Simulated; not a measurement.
# S2O (SMILES O=S=S): MP2/def2-TZVP

What is the electronic atomisation energy of S2O at MP2/def2-TZVP? 

The results are computed with an electronic-structure code.

32 further runs of the same task are left out: 32 set aside as unsound or not needed.

### 1 The system as given

S2O: 3 atoms, total charge 0, spin state singlet. SMILES: `O=S=S`. The coordinates come from a PBE0-D4/def2-TZVP relaxation.

Bond lengths: O1–S2 1.453 Å, S2–S3 1.880 Å. Angles: O1–S2–S3 117.8°.

### 2 The energy at MP2/def2-TZVP

The input, input.yaml:

```yaml
crystal:
  periodic: [false, false, false]
  atoms:
    - {symbol: O, position_ang: [0.451630, 1.204020, 0.493170]}
    - {symbol: S, position_ang: [0.529120, -0.205510, 0.148940]}
    - {symbol: S, position_ang: [-0.980740, -0.998510, -0.642110]}
basis:
  gaussian:
    orbitals: def2-TZVP
correlation:
  method: mp2
  frozen_orbitals: {O: 1, S: 5}
accuracy: high
```

On the command line:

```bash
$ dft run input.yaml --threads 1 --pin off --max-ram 3480MiB --events-out events.jsonl --progress --plain --runs-dir runs
```

What it wrote:

```text
Warning: RAYON_NUM_THREADS=1 ignored (pool sized by the plan → 1); use --threads N
Functional definition: HF
  name "HF"
  exchange = exact_x
  correlation = 0
1611 factors; integrals over basis functions are off by at most 3.8e-9 eV
mean field evaluation 1: about -23668.6955 eV, gradient 3.8e1 eV
mean field evaluation 2: about -23668.9543 eV, gradient 3.9e1 eV
mean field evaluation 4: about -23671.9894 eV, gradient 3.9e0 eV
mean field evaluation 8: about -23672.0582 eV, gradient 5.3e-1 eV
mean field evaluation 16: about -23672.0601 eV, gradient 1.7e-8 eV
mean field -23672.06010450 eV, -869.9321633417 hartree, gradient 2.3e-8 eV, S^2 0.000000; 1 other end points of the search recorded, 0 dependent functions left out; unrestricted orbitals would lower it
11 core orbitals not correlated: weight in the atoms' cores, before any rotation towards them, 1.000 or more for the frozen orbitals, at most 0.000 for the correlated occupied ones
reference -23672.06010450 eV, -869.9321633417 hartree; 9, 9 occupied and 85, 85 virtual orbitals, 1611 factors
second order -16.03923598 eV of doubles, -0.00000000 eV of singles
Total energy: -23688.09934048 eV, -870.5215943923 hartree
```

Run time: 2.6 s. Hardware: 1 thread of Arm Neoverse V2, shared host; peak memory 0.24 GiB.

### 3 The O atom, same level

The input, job.yaml:

```yaml
crystal:
  periodic: [false, false, false]
  atoms:
    - {symbol: O, position_ang: [0.000000, 0.000000, 0.000000]}
basis:
  gaussian:
    orbitals: def2-TZVP
magnetization:
  spin_polarized: true
  initial_magnetization: 2
correlation:
  method: mp2
  frozen_orbitals: {O: 1}
accuracy: high
```

Run the same way, it converges to -74.95729 Eh (log not shown).

### 4 The S atom at the same level

The input, in.yaml:

```yaml
crystal:
  periodic: [false, false, false]
  atoms:
    - {symbol: S, position_ang: [0.000000, 0.000000, 0.000000]}
basis:
  gaussian:
    orbitals: def2-TZVP
magnetization:
  spin_polarized: true
  initial_magnetization: 2
correlation:
  method: mp2
  frozen_orbitals: {S: 5}
accuracy: high
```

Run the same way, it converges to -397.61612 Eh (log not shown).

### 5 Summary of results

Level: MP2/def2-TZVP, 11 core orbitals frozen.

| quantity | value |
| --- | --- |
| molecule: total energy | -870.52159 Eh |
| molecule: correlation energy (11 core orbitals frozen) | -589.4 mEh |
| O atom: total energy | -74.95729 Eh |
| O atom: correlation energy (1 core orbital frozen) | -141.7 mEh |
| O atom: ⟨S²⟩ of the reference determinant | 2.008 |
| S atom: total energy | -397.61612 Eh |
| S atom: correlation energy (5 core orbitals frozen) | -114.2 mEh |
| S atom: ⟨S²⟩ of the reference determinant | 2.012 |
| electronic atomisation energy | 9.036 eV |

What this shows: Taking the molecule apart into free atoms costs 9.04 eV (208 kcal/mol), before zero-point energy and without spin-orbit coupling. The restricted solution (molecule) is unstable to spin breaking: an unrestricted one lies lower.
